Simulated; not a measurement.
# MgF2: response to strain

MgF2 is deformed so: equal xy, yz and zx engineering shear strains of -2 %. What stress and forces result, by LAPW, PAW and all-electron datasets made for the crystal?

Method: DFT PBE, scalar-relativistic.

## 1. The system as given

Symmetry: P4_2/mnm, No. 136, tetragonal system. The conventional cell has a = 4.621 Å, b = 4.621 Å, c = 3.016 Å, α = 90.00°, β = 90.00°, γ = 90.00°. Mg (site symmetry mmm) is surrounded by 6 F at 1.98 Å. Around F (site symmetry m2m) lie 3 Mg at 1.98 Å.

As a file:

```xyz
6
Lattice="4.6213 0.0000 0.0000 0.0000 4.6213 0.0000 0.0000 0.0000 3.0159" Properties=species:S:1:pos:R:3 pbc="T T T"
Mg    0.0000    0.0000    0.0000
Mg    2.3106    2.3106    1.5079
F     1.3993    1.3993    0.0000
F     0.9113    3.7100    1.5079
F     3.2220    3.2220    0.0000
F     3.7100    0.9113    1.5079
```

Atoms are numbered in the order of the input: Mg1, Mg2, F3, F4, F5, F6.

## 2. The deformed structure

Space group P4_2/mnm before, C2/m after.

## 3. LAPW, all electrons

input.yaml

```yaml
crystal:
  lattice:
    - [4.6213, -0.046213, -0.046213]
    - [-0.046213, 4.6213, -0.046213]
    - [-0.030159, -0.030159, 3.0159]
  atoms:
    - { symbol: Mg, position: [0.0, 0.0, 0.0] }
    - { symbol: Mg, position: [0.5, 0.5, 0.5] }
    - { symbol: F, position: [0.3028, 0.3028, 0.0] }
    - { symbol: F, position: [0.1972, 0.8028, 0.5] }
    - { symbol: F, position: [0.6972, 0.6972, 0.0] }
    - { symbol: F, position: [0.8028, 0.1972, 0.5] }
kpoints:
  mp_grid: { grid: [5, 5, 7] }
  band_path:
    path:
      - [0.0, 0.0, 0.0]
      - [0.0, 0.0, 0.5]
      - [-0.494485105, 0.494485105, 0.5]
      - [-0.505514895, -0.494485105, 0.5]
      - [-0.5, -0.5, 0.5]
      - [0.0, 0.0, 0.0]
      - [-0.5, 0.5, 0.0]
      - [-0.5, 0.0, 0.5]
      - [0.0, 0.0, 0.0]
    npoints: 5
scf:
  occupations: { method: fermi_dirac, width: 0.02 }
hamiltonian:
  xc: pbe
  pseudopotentials: { kind: all_electron, lapw: { basis_error: 0.001 } }
output:
  forces: true
  stress: true
  eigenvalues: true
```

Started as:

```sh
dft run input.yaml --threads 2 --pin off --max-ram 6144MiB --backend cpu --events-out ev --progress --plain --runs-dir out
```

## 4. Frozen-core PAW

input.yaml

```yaml
crystal:
  lattice:
    - [4.6213, -0.046213, -0.046213]
    - [-0.046213, 4.6213, -0.046213]
    - [-0.030159, -0.030159, 3.0159]
  atoms:
    - { symbol: Mg, position: [0.0, 0.0, 0.0] }
    - { symbol: Mg, position: [0.5, 0.5, 0.5] }
    - { symbol: F, position: [0.3028, 0.3028, 0.0] }
    - { symbol: F, position: [0.1972, 0.8028, 0.5] }
    - { symbol: F, position: [0.6972, 0.6972, 0.0] }
    - { symbol: F, position: [0.8028, 0.1972, 0.5] }
kpoints:
  mp_grid: { grid: [5, 5, 7] }
scf:
  occupations: { method: fermi_dirac, width: 0.02 }
hamiltonian:
  xc: pbe
  pseudopotentials: { kind: paw }
output:
  forces: true
  stress: true
  eigenvalues: true
  efg: { contact_densities: true }
  write_density: true
  write_potential: true
  elf: true
  volumetric_format: npy
```

## 5. All-electron PAW on datasets made for the crystal

input.yaml, as its differences from that of step 4:

```diff
@@ -18,3 +18,3 @@
   xc: pbe
-  pseudopotentials: { kind: paw }
+  pseudopotentials: { kind: all_electron, datasets: crystal }
 output:
@@ -24,5 +24 @@
   efg: { contact_densities: true }
-  write_density: true
-  write_potential: true
-  elf: true
-  volumetric_format: npy
```

(Steps that only read results are left out.)

What does the calculation give? Wanted: pressure; largest shear or deviatoric stress.

**Answer**, as computed:

```
                                 quantity                                           value
                                 pressure  LAPW 6.40, PAW 6.37, crystal datasets 6.39 GPa
largest shear or deviatoric stress (LAPW)                                        2.13 GPa
```

The largest part of the stress beyond the pressure is 2.13 GPa in size, in the xy component; the atoms are carried along and not relaxed. No run of the undeformed cell stands beside it, so the pressure holds what the given cell had before the change. PAW: stress within 0.02 GPa of LAPW, forces within 2 meV/Å. Crystal datasets: stress within 0.01 GPa of LAPW, forces within 1 meV/Å.

Timing: 3 timed runs behind this (inputs of 6 atoms) needed 2.1 to 16 s of wall time each, on 2 threads of Intel Xeon 6975P-C (Granite Rapids). The hosts were shared, so the times are rough. The program was a development build.
